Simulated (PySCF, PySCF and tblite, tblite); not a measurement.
# C₆H₁₀O₂: a path driven as ring inversion, and NMR exchange, part 3 of 3

PySCF and tblite. Atoms count from 0. Earlier steps stand in the parts before.

### Step 17. Shieldings, start: B3LYP/pcSseg-1 in water

What the job is given:

```
{"job": {"kind": "nmr", "xc": "B3LYP", "basis": "pcSseg-1", "solvent": "water", "pop": false}, "charge": 0, "multiplicity": 1}
O     -1.274698    -2.471159    -0.491510
C     -0.715816    -1.448539    -0.179245
C      0.681368    -1.146077    -0.677466
C      1.490815    -0.114544     0.104494
C      1.031147     1.330150    -0.115113
O     -0.125542     1.690981     0.599039
C     -1.296444     1.024172     0.203247
C     -1.387943    -0.425523     0.705931
H      0.574871    -0.813886    -1.716213
H      1.218780    -2.097146    -0.712896
H      1.463896    -0.338511     1.171989
H      2.530637    -0.180654    -0.222112
H      0.879633     1.507763    -1.192053
H      1.800005     2.017942     0.245972
H     -2.109492     1.602224     0.650321
H     -1.408047     1.053717    -0.890704
H     -0.926497    -0.470717     1.695755
H     -2.435432    -0.713875     0.808907
```

What it wrote:

```text
coarse grid: 14888 points
cycle   1  E = -384.8042885451  dE =  1.129e+00  |g| = 9.779e-01  |ddm| = 3.769e+00
cycle   2  E = -384.3961844579  dE =  4.081e-01  |g| = 1.772e+00  |ddm| = 2.394e+00
cycle   3  E = -384.9688753921  dE = -5.727e-01  |g| = 2.288e-01  |ddm| = 1.795e+00
cycle   4  E = -384.9792678132  dE = -1.039e-02  |g| = 8.134e-02  |ddm| = 2.237e-01
cycle   5  E = -384.9804173971  dE = -1.150e-03  |g| = 2.452e-02  |ddm| = 7.039e-02
cycle   6  E = -384.9805208720  dE = -1.035e-04  |g| = 7.206e-03  |ddm| = 2.193e-02
cycle   7  E = -384.9805302595  dE = -9.388e-06  |g| = 1.173e-03  |ddm| = 5.097e-03
final grid: 143384 points
cycle   8  E = -385.0687648329  dE = -6.629e-05  |g| = 9.109e-03  |ddm| = 3.529e-02
cycle   9  E = -385.0687372939  dE =  2.754e-05  |g| = 1.503e-02  |ddm| = 1.659e-02
cycle  10  E = -385.0687817762  dE = -4.448e-05  |g| = 2.243e-03  |ddm| = 1.130e-02
cycle  11  E = -385.0687826847  dE = -9.085e-07  |g| = 3.886e-04  |ddm| = 1.715e-03
cycle  12  E = -385.0687827072  dE = -2.250e-08  |g| = 1.730e-04  |ddm| = 3.556e-04
cycle  13  E = -385.0687827124  dE = -5.131e-09  |g| = 4.349e-05  |ddm| = 1.613e-04
cycle  14  E = -385.0687827127  dE = -3.604e-10  |g| = 5.815e-06  |ddm| = 4.147e-05
converged SCF energy = -385.0687827127

GIAO shielding tensors (ppm)
atom      isotropic    diamagn.    paramagn.     s11        s22        s33       span
  0 O     -295.129     400.571    -695.700   -828.173   -371.622    314.408   1142.581
  1 C      -45.063     249.437    -294.500   -113.713   -107.555     86.077    199.790
  2 C      133.927     251.126    -117.199    120.374    128.339    153.066     32.692
  3 C      149.452     249.666    -100.214    137.761    148.740    161.855     24.094
  4 C      101.352     244.199    -142.847     74.044     90.551    139.461     65.417
  5 O      259.425     398.273    -138.848    211.114    276.353    290.808     79.695
  6 C      110.355     245.429    -135.073     78.897     92.380    159.789     80.892
  7 C      127.071     251.626    -124.554    108.605    127.154    145.456     36.851
  8 H       29.103      30.810      -1.708     26.342     28.213     32.752      6.410
  9 H       29.149      29.952      -0.803     24.652     28.708     34.089      9.437
 10 H       29.747      31.580      -1.834     27.478     27.822     33.940      6.462
 11 H       30.049      29.643       0.407     24.937     28.845     36.366     11.429
 12 H       28.086      30.273      -2.188     23.385     28.303     32.570      9.185
 13 H       27.324      28.778      -1.454     22.494     27.452     32.027      9.534
 14 H       27.487      28.558      -1.071     22.161     27.241     33.060     10.899
 15 H       28.081      30.592      -2.510     24.205     27.677     32.361      8.156
 16 H       28.605      30.668      -2.063     26.176     27.959     31.681      5.506
 17 H       29.447      30.046      -0.599     25.388     28.989     33.964      8.576
```

Wall time 28 s (1 thread of Intel Xeon Platinum 8488C, shared host); peak memory 1 GiB.

In short: HOMO -6.91 eV, LUMO -0.67 eV; dipole 2.87 D.

### Step 18. Single-point energy, saddle of leg 1: B3LYP/pcSseg-1 in water

What the job is given:

```
{"job": {"kind": "sp", "xc": "B3LYP", "basis": "pcSseg-1", "solvent": "water", "pop": false}, "charge": 0, "multiplicity": 1}
O     -1.176324    -2.564055    -0.137250
C     -0.679564    -1.470471    -0.055854
C      0.578693    -1.079975    -0.794230
C      1.466425    -0.174823     0.057253
C      1.099741     1.316860     0.009009
O     -0.239539     1.744842    -0.176650
C     -1.387495     0.937201    -0.018157
C     -1.276495    -0.360423     0.781460
H      0.289528    -0.561056    -1.712145
H      1.108803    -1.989504    -1.081799
H      1.459512    -0.538356     1.086723
H      2.496930    -0.249519    -0.295027
H      1.634924     1.779145    -0.830025
H      1.471633     1.787233     0.932339
H     -2.116484     1.591985     0.475352
H     -1.784656     0.697763    -1.017757
H     -0.671492    -0.200975     1.675448
H     -2.274141    -0.665873     1.101308
```

What it wrote:

```text
coarse grid: 14888 points
cycle   1  E = -384.7883475334  dE =  1.125e+00  |g| = 9.787e-01  |ddm| = 3.759e+00
cycle   2  E = -384.3866179987  dE =  4.017e-01  |g| = 1.766e+00  |ddm| = 2.403e+00
cycle   3  E = -384.9519142245  dE = -5.653e-01  |g| = 2.305e-01  |ddm| = 1.792e+00
cycle   4  E = -384.9623875707  dE = -1.047e-02  |g| = 8.152e-02  |ddm| = 2.222e-01
cycle   5  E = -384.9635278680  dE = -1.140e-03  |g| = 2.421e-02  |ddm| = 6.877e-02
cycle   6  E = -384.9636294859  dE = -1.016e-04  |g| = 7.195e-03  |ddm| = 2.177e-02
cycle   7  E = -384.9636389413  dE = -9.455e-06  |g| = 1.141e-03  |ddm| = 5.291e-03
final grid: 143384 points
cycle   8  E = -385.0516552290  dE = -5.699e-05  |g| = 9.140e-03  |ddm| = 3.616e-02
cycle   9  E = -385.0516252507  dE =  2.998e-05  |g| = 1.544e-02  |ddm| = 1.689e-02
cycle  10  E = -385.0516723397  dE = -4.709e-05  |g| = 2.277e-03  |ddm| = 1.170e-02
cycle  11  E = -385.0516732850  dE = -9.453e-07  |g| = 3.566e-04  |ddm| = 1.711e-03
cycle  12  E = -385.0516733042  dE = -1.914e-08  |g| = 1.604e-04  |ddm| = 3.520e-04
cycle  13  E = -385.0516733085  dE = -4.347e-09  |g| = 4.036e-05  |ddm| = 1.472e-04
cycle  14  E = -385.0516733088  dE = -3.063e-10  |g| = 5.921e-06  |ddm| = 3.757e-05
converged SCF energy = -385.0516733088
```

It took 16 s on 1 thread of Intel Xeon Platinum 8488C, shared host; peak memory 0.69 GiB.

Key values: HOMO -6.78 eV, LUMO -0.65 eV; dipole 2.75 D.

**Single-point energy, minimum 1: B3LYP/pcSseg-1 in water**

What the job is given:

```
{"job": {"kind": "sp", "xc": "B3LYP", "basis": "pcSseg-1", "solvent": "water", "pop": false}, "charge": 0, "multiplicity": 1}
O     -1.314809    -2.411068    -0.538733
C     -0.700729    -1.429631    -0.204368
C      0.704747    -1.162254    -0.696264
C      1.501032    -0.144896     0.117208
C      0.973690     1.291766    -0.106763
O     -0.277539     1.336089    -0.752184
C     -1.378663     0.994698     0.049117
C     -1.289102    -0.386659     0.722046
H      0.603754    -0.796227    -1.723126
H      1.231708    -2.117443    -0.744389
H      1.471491    -0.410752     1.175191
H      2.545636    -0.187738    -0.194343
H      1.641276     1.830826    -0.783235
H      0.931740     1.840611     0.844800
H     -1.530935     1.757475     0.829595
H     -2.231034     1.017749    -0.634138
H     -0.662602    -0.325848     1.613606
H     -2.289100    -0.699696     1.024018
```

What it wrote:

```text
coarse grid: 14888 points
cycle   1  E = -384.8027814494  dE =  1.130e+00  |g| = 9.720e-01  |ddm| = 3.779e+00
cycle   2  E = -384.4017864970  dE =  4.010e-01  |g| = 1.758e+00  |ddm| = 2.433e+00
cycle   3  E = -384.9649345864  dE = -5.631e-01  |g| = 2.281e-01  |ddm| = 1.826e+00
cycle   4  E = -384.9751649686  dE = -1.023e-02  |g| = 8.263e-02  |ddm| = 2.232e-01
cycle   5  E = -384.9763561811  dE = -1.191e-03  |g| = 2.435e-02  |ddm| = 7.336e-02
cycle   6  E = -384.9764576544  dE = -1.015e-04  |g| = 7.403e-03  |ddm| = 2.330e-02
cycle   7  E = -384.9764675325  dE = -9.878e-06  |g| = 1.151e-03  |ddm| = 5.291e-03
final grid: 143384 points
cycle   8  E = -385.0637995013  dE = -5.836e-05  |g| = 8.546e-03  |ddm| = 3.894e-02
cycle   9  E = -385.0637746471  dE =  2.485e-05  |g| = 1.414e-02  |ddm| = 1.593e-02
cycle  10  E = -385.0638147419  dE = -4.009e-05  |g| = 2.236e-03  |ddm| = 1.091e-02
cycle  11  E = -385.0638156585  dE = -9.166e-07  |g| = 2.871e-04  |ddm| = 1.669e-03
cycle  12  E = -385.0638156700  dE = -1.148e-08  |g| = 1.574e-04  |ddm| = 3.172e-04
cycle  13  E = -385.0638156741  dE = -4.145e-09  |g| = 3.804e-05  |ddm| = 1.477e-04
cycle  14  E = -385.0638156744  dE = -2.630e-10  |g| = 5.627e-06  |ddm| = 3.854e-05
converged SCF energy = -385.0638156744
```

It took 16 s on 1 thread of Intel Xeon Platinum 8488C, shared host; peak memory 0.69 GiB.

In short: HOMO -6.87 eV, LUMO -0.68 eV; dipole 4.32 D.

### Step 19. Single-point energy, saddle of leg 2: B3LYP/pcSseg-1 in water

What the job is given:

```
{"job": {"kind": "sp", "xc": "B3LYP", "basis": "pcSseg-1", "solvent": "water", "pop": false}, "charge": 0, "multiplicity": 1}
O     -1.452287    -1.911880    -1.096536
C     -0.745788    -1.262184    -0.369696
C      0.761822    -1.333300    -0.472975
C      1.620440    -0.085691    -0.170555
C      0.900769     1.267347     0.034783
O     -0.307447     1.406885    -0.674947
C     -1.445221     1.036276     0.064737
C     -1.312210    -0.357001     0.700217
H      0.981053    -1.696675    -1.478630
H      1.045792    -2.135364     0.216614
H      2.226403    -0.263490     0.719647
H      2.309236     0.032265    -1.007051
H      1.557323     2.062205    -0.333348
H      0.727479     1.452034     1.102984
H     -1.648734     1.781892     0.850174
H     -2.267051     1.041775    -0.654062
H     -0.652599    -0.327427     1.566976
H     -2.298981    -0.707667     1.001667
```

What it wrote:

```text
coarse grid: 14888 points
cycle   1  E = -384.7984459809  dE =  1.121e+00  |g| = 9.701e-01  |ddm| = 3.767e+00
cycle   2  E = -384.4013670056  dE =  3.971e-01  |g| = 1.753e+00  |ddm| = 2.397e+00
cycle   3  E = -384.9596053994  dE = -5.582e-01  |g| = 2.271e-01  |ddm| = 1.784e+00
cycle   4  E = -384.9697026135  dE = -1.010e-02  |g| = 8.229e-02  |ddm| = 2.240e-01
cycle   5  E = -384.9708624380  dE = -1.160e-03  |g| = 2.465e-02  |ddm| = 7.267e-02
cycle   6  E = -384.9709680667  dE = -1.056e-04  |g| = 7.060e-03  |ddm| = 2.276e-02
cycle   7  E = -384.9709771950  dE = -9.128e-06  |g| = 1.125e-03  |ddm| = 5.032e-03
final grid: 143384 points
cycle   8  E = -385.0586233289  dE = -5.146e-05  |g| = 9.186e-03  |ddm| = 3.251e-02
cycle   9  E = -385.0585918985  dE =  3.143e-05  |g| = 1.578e-02  |ddm| = 1.689e-02
cycle  10  E = -385.0586403916  dE = -4.849e-05  |g| = 2.184e-03  |ddm| = 1.183e-02
cycle  11  E = -385.0586412774  dE = -8.858e-07  |g| = 3.226e-04  |ddm| = 1.623e-03
cycle  12  E = -385.0586412916  dE = -1.416e-08  |g| = 1.655e-04  |ddm| = 3.294e-04
cycle  13  E = -385.0586412964  dE = -4.785e-09  |g| = 3.430e-05  |ddm| = 1.560e-04
cycle  14  E = -385.0586412966  dE = -2.186e-10  |g| = 5.598e-06  |ddm| = 3.561e-05
converged SCF energy = -385.0586412966
```

Run time: 16 s. Hardware: 1 thread of Intel Xeon Platinum 8488C, shared host; peak memory 0.69 GiB.

Key values: HOMO -6.97 eV, LUMO -0.60 eV; dipole 4.84 D.

**Single-point energy, minimum 2: B3LYP/pcSseg-1 in water**

What the job is given:

```
{"job": {"kind": "sp", "xc": "B3LYP", "basis": "pcSseg-1", "solvent": "water", "pop": false}, "charge": 0, "multiplicity": 1}
O     -1.160407    -1.790195    -1.310941
C     -0.643771    -1.260289    -0.363415
C      0.833687    -1.382000    -0.053081
C      1.574578    -0.105104    -0.469946
C      0.970645     1.178679     0.109902
O     -0.250002     1.512834    -0.518272
C     -1.429412     1.074382     0.110134
C     -1.413242    -0.385176     0.607498
H      1.243801    -2.228479    -0.605893
H      0.969838    -1.553929     1.016422
H      2.615994    -0.181448    -0.153307
H      1.549556    -0.016934    -1.557331
H      1.646791     2.012768    -0.105795
H      0.852008     1.105482     1.197756
H     -1.667662     1.730486     0.963073
H     -2.201217     1.196894    -0.653111
H     -0.960258    -0.440000     1.597479
H     -2.444861    -0.732127     0.669279
```

What it wrote:

```text
coarse grid: 14888 points
cycle   1  E = -384.8036193439  dE =  1.116e+00  |g| = 9.711e-01  |ddm| = 3.740e+00
cycle   2  E = -384.4091952019  dE =  3.944e-01  |g| = 1.751e+00  |ddm| = 2.297e+00
cycle   3  E = -384.9651261139  dE = -5.559e-01  |g| = 2.279e-01  |ddm| = 1.692e+00
cycle   4  E = -384.9753648251  dE = -1.024e-02  |g| = 8.198e-02  |ddm| = 2.191e-01
cycle   5  E = -384.9765231748  dE = -1.158e-03  |g| = 2.471e-02  |ddm| = 7.061e-02
cycle   6  E = -384.9766286086  dE = -1.054e-04  |g| = 7.164e-03  |ddm| = 2.266e-02
cycle   7  E = -384.9766379752  dE = -9.367e-06  |g| = 1.138e-03  |ddm| = 5.098e-03
final grid: 143384 points
cycle   8  E = -385.0651900645  dE = -6.836e-05  |g| = 9.235e-03  |ddm| = 3.944e-02
cycle   9  E = -385.0651603869  dE =  2.968e-05  |g| = 1.548e-02  |ddm| = 1.643e-02
cycle  10  E = -385.0652076225  dE = -4.724e-05  |g| = 2.317e-03  |ddm| = 1.122e-02
cycle  11  E = -385.0652085893  dE = -9.668e-07  |g| = 4.128e-04  |ddm| = 1.733e-03
cycle  12  E = -385.0652086158  dE = -2.650e-08  |g| = 1.682e-04  |ddm| = 3.897e-04
cycle  13  E = -385.0652086206  dE = -4.741e-09  |g| = 4.792e-05  |ddm| = 1.652e-04
cycle  14  E = -385.0652086210  dE = -4.379e-10  |g| = 6.075e-06  |ddm| = 4.542e-05
converged SCF energy = -385.0652086210
```

Run time: 16 s. Hardware: 1 thread of Intel Xeon Platinum 8488C, shared host; peak memory 0.71 GiB.

This run: HOMO -6.96 eV, LUMO -0.77 eV; dipole 4.75 D.

### Step 20. Single-point energy, saddle of leg 3: B3LYP/pcSseg-1 in water

What the job is given:

```
{"job": {"kind": "sp", "xc": "B3LYP", "basis": "pcSseg-1", "solvent": "water", "pop": false}, "charge": 0, "multiplicity": 1}
O     -0.962886    -1.820504    -1.432034
C     -0.610433    -1.260714    -0.428112
C      0.824203    -1.292668     0.057527
C      1.578982    -0.095466    -0.529436
C      0.993099     1.240087    -0.069523
O     -0.310562     1.466265    -0.562034
C     -1.367543     1.068080     0.270853
C     -1.566621    -0.463208     0.438453
H      1.290791    -2.214331    -0.293849
H      0.865049    -1.258313     1.147209
H      2.626490    -0.142944    -0.227701
H      1.527249    -0.139565    -1.618406
H      1.604034     2.055139    -0.471715
H      1.003785     1.306162     1.027720
H     -1.248853     1.529979     1.263340
H     -2.251946     1.496284    -0.205232
H     -1.410196    -0.746424     1.480243
H     -2.584642    -0.727858     0.152699
```

What it wrote:

```text
coarse grid: 14888 points
cycle   1  E = -384.8047269418  dE =  1.114e+00  |g| = 9.683e-01  |ddm| = 3.742e+00
cycle   2  E = -384.4117344278  dE =  3.930e-01  |g| = 1.747e+00  |ddm| = 2.317e+00
cycle   3  E = -384.9655187879  dE = -5.538e-01  |g| = 2.264e-01  |ddm| = 1.708e+00
cycle   4  E = -384.9756572708  dE = -1.014e-02  |g| = 8.134e-02  |ddm| = 2.189e-01
cycle   5  E = -384.9767953442  dE = -1.138e-03  |g| = 2.507e-02  |ddm| = 7.089e-02
cycle   6  E = -384.9769042186  dE = -1.089e-04  |g| = 7.093e-03  |ddm| = 2.310e-02
cycle   7  E = -384.9769134010  dE = -9.182e-06  |g| = 1.130e-03  |ddm| = 5.042e-03
final grid: 143384 points
cycle   8  E = -385.0641365246  dE = -4.931e-05  |g| = 9.174e-03  |ddm| = 3.248e-02
cycle   9  E = -385.0641056655  dE =  3.086e-05  |g| = 1.563e-02  |ddm| = 1.646e-02
cycle  10  E = -385.0641537456  dE = -4.808e-05  |g| = 2.254e-03  |ddm| = 1.131e-02
cycle  11  E = -385.0641546723  dE = -9.266e-07  |g| = 3.215e-04  |ddm| = 1.661e-03
cycle  12  E = -385.0641546859  dE = -1.368e-08  |g| = 1.719e-04  |ddm| = 3.423e-04
cycle  13  E = -385.0641546912  dE = -5.209e-09  |g| = 3.395e-05  |ddm| = 1.589e-04
cycle  14  E = -385.0641546914  dE = -2.194e-10  |g| = 6.636e-06  |ddm| = 3.373e-05
converged SCF energy = -385.0641546914
```

Wall time 16 s (1 thread of Intel Xeon Platinum 8488C, shared host); peak memory 0.68 GiB.

Key values: HOMO -7.00 eV, LUMO -0.74 eV; dipole 4.91 D.

### Step 21. Second level: B3LYP/pcSseg-1 + D3(BJ), IEF-PCM water

What the job is given:

```
{"job": {"smiles": "O=C1CCCOCC1", "charge": 0, "mult": 1, "motion": "ring", "what": "7-membered ring", "atoms": [1, 2, 3, 4, 5, 6, 7], "ring": [1, 2, 3, 4, 5, 6, 7], "study": "path", "level": {"kind": "nmr", "xc": "B3LYP", "basis": "pcSseg-1", "solvent": "water", "wide": true}, "fields": [200, 360, 800], "first": 3, "seed": 568, "kind": "pathvar"}, "charge": 0, "multiplicity": 1}
O     -1.274698    -2.471159    -0.491510
C     -0.715816    -1.448539    -0.179245
C      0.681368    -1.146077    -0.677466
C      1.490815    -0.114544     0.104494
C      1.031147     1.330150    -0.115113
O     -0.125542     1.690981     0.599039
C     -1.296444     1.024172     0.203247
C     -1.387943    -0.425523     0.705931
H      0.574871    -0.813886    -1.716213
H      1.218780    -2.097146    -0.712896
H      1.463896    -0.338511     1.171989
H      2.530637    -0.180654    -0.222112
H      0.879633     1.507763    -1.192053
H      1.800005     2.017942     0.245972
H     -2.109492     1.602224     0.650321
H     -1.408047     1.053717    -0.890704
H     -0.926497    -0.470717     1.695755
H     -2.435432    -0.713875     0.808907
```

What it wrote:

```text
stationary points (kcal/mol above the start)
  n  kind          group   xTB      DFT    lowest mode
  0  minimum      C1       0.00     0.00      22.3
  1  saddle       C1       9.71    10.64    -256.3
  2  intermediate C1       2.38     2.90      44.7
  3  saddle       C1       7.26     6.38    -173.0
  4  intermediate C1       2.64     2.13      85.9
  5  saddle       C1       3.27     2.94     -93.1
  6  minimum      C1       0.00     0.00      25.1

GFN2-xTB energies: T/K, barrier G, reaction G (kcal/mol), k forward, k back (1/s)
 150.00     9.53     0.01     0.0818     0.0856
 200.00     9.59     0.02        274        288
 250.00     9.67     0.03   3.59e+04   3.78e+04
 298.15     9.76     0.03   8.33e+05   8.77e+05
 350.00     9.87     0.04   9.26e+06   9.76e+06
 400.00     9.99     0.04   5.18e+07   5.46e+07
 500.00    10.27     0.05   5.63e+08   5.95e+08

PBE0/pcSseg-1 + D3(BJ), IEF-PCM water energies: T/K, barrier G, reaction G (kcal/mol), k forward, k back (1/s)
 150.00    10.65     0.01    0.00188    0.00197
 200.00    10.71     0.02       16.3       17.1
 250.00    10.79     0.02   3.82e+03   4.02e+03
 298.15    10.88     0.03    1.3e+05   1.37e+05
 350.00    11.00     0.04   1.97e+06   2.08e+06
 400.00    11.12     0.04   1.39e+07   1.46e+07
 500.00    11.40     0.05   2.12e+08   2.23e+08

B3LYP/pcSseg-1 + D3(BJ), IEF-PCM water energies: T/K, barrier G, reaction G (kcal/mol), k forward, k back (1/s)
 150.00    10.45     0.01    0.00367    0.00384
 200.00    10.52     0.02       26.9       28.3
 250.00    10.59     0.02   5.71e+03      6e+03
 298.15    10.69     0.03   1.82e+05   1.92e+05
 350.00    10.80     0.04   2.62e+06   2.76e+06
 400.00    10.92     0.04   1.78e+07   1.88e+07
 500.00    11.20     0.05   2.57e+08   2.71e+08
```

It took 4.5 min on 1 thread of Intel Xeon Platinum 8488C, shared host; peak memory 1 GiB. This counts the runs that the step sums up.

Barriers by level (kcal/mol; entropies in cal/(mol K)). Zero-point and thermal terms come from xTB in every row. ΔG‡ leaves symmetry out; the rate counts equivalent paths (a factor of 2) and all 3 saddles; effective ΔG‡, where given, is the barrier that would give that rate by Eyring's equation alone:

| level | ΔE‡ | with zero-point | ΔH‡ | ΔS‡ | ΔG‡ (298 K) | ΔE of reaction | k at 298 K (1/s) | effective ΔG‡ |
| --- | --- | --- | --- | --- | --- | --- | --- | --- |
| GFN2-xTB | 9.71 | 9.43 | 9.13 | -2.1 | 9.76 | 0.00 | 8.3e+05 | 9.38 |
| PBE0/pcSseg-1 + D3(BJ), IEF-PCM water | 10.84 | 10.56 | 10.26 | -2.1 | 10.88 | 0.00 | 1.3e+05 | 10.47 |
| B3LYP/pcSseg-1 + D3(BJ), IEF-PCM water | 10.64 | 10.36 | 10.06 | -2.1 | 10.69 | 0.00 | 1.8e+05 | 10.28 |

### Step 22. Results

What follows sums up all 3 parts.

```
                                       quantity                               value
barrier (PBE0/pcSseg-1 + D3(BJ), IEF-PCM water)  ΔE‡ 10.8, ΔG‡(298 K) 10.9 kcal/mol
                             barrier (GFN2-xTB)                    ΔE‡ 9.7 kcal/mol
                                  rate at 298 K                         1.3e+05 s⁻¹
                                end of the path   the start, renumbered or mirrored
                          coalescence of ¹H H16                    239 K at 800 MHz
        stages that failed or stayed incomplete                                   1
```

The barrier is 10.8 kcal/mol at the DFT level (xTB: 9.7); with thermal terms and the count of paths the DFT value gives a rate of 1.3e+05 s⁻¹ at 298 K. An error of 1.4 kcal/mol changes that rate tenfold. The ¹H lines of H16 and its partners, 638 Hz apart at 800 MHz, merge at 239 K, so by this path alone the exchange at 298 K is fast for them; other paths were not followed. B3LYP/pcSseg-1 + D3(BJ), IEF-PCM water moves the barrier from 10.8 to 10.6 kcal/mol.
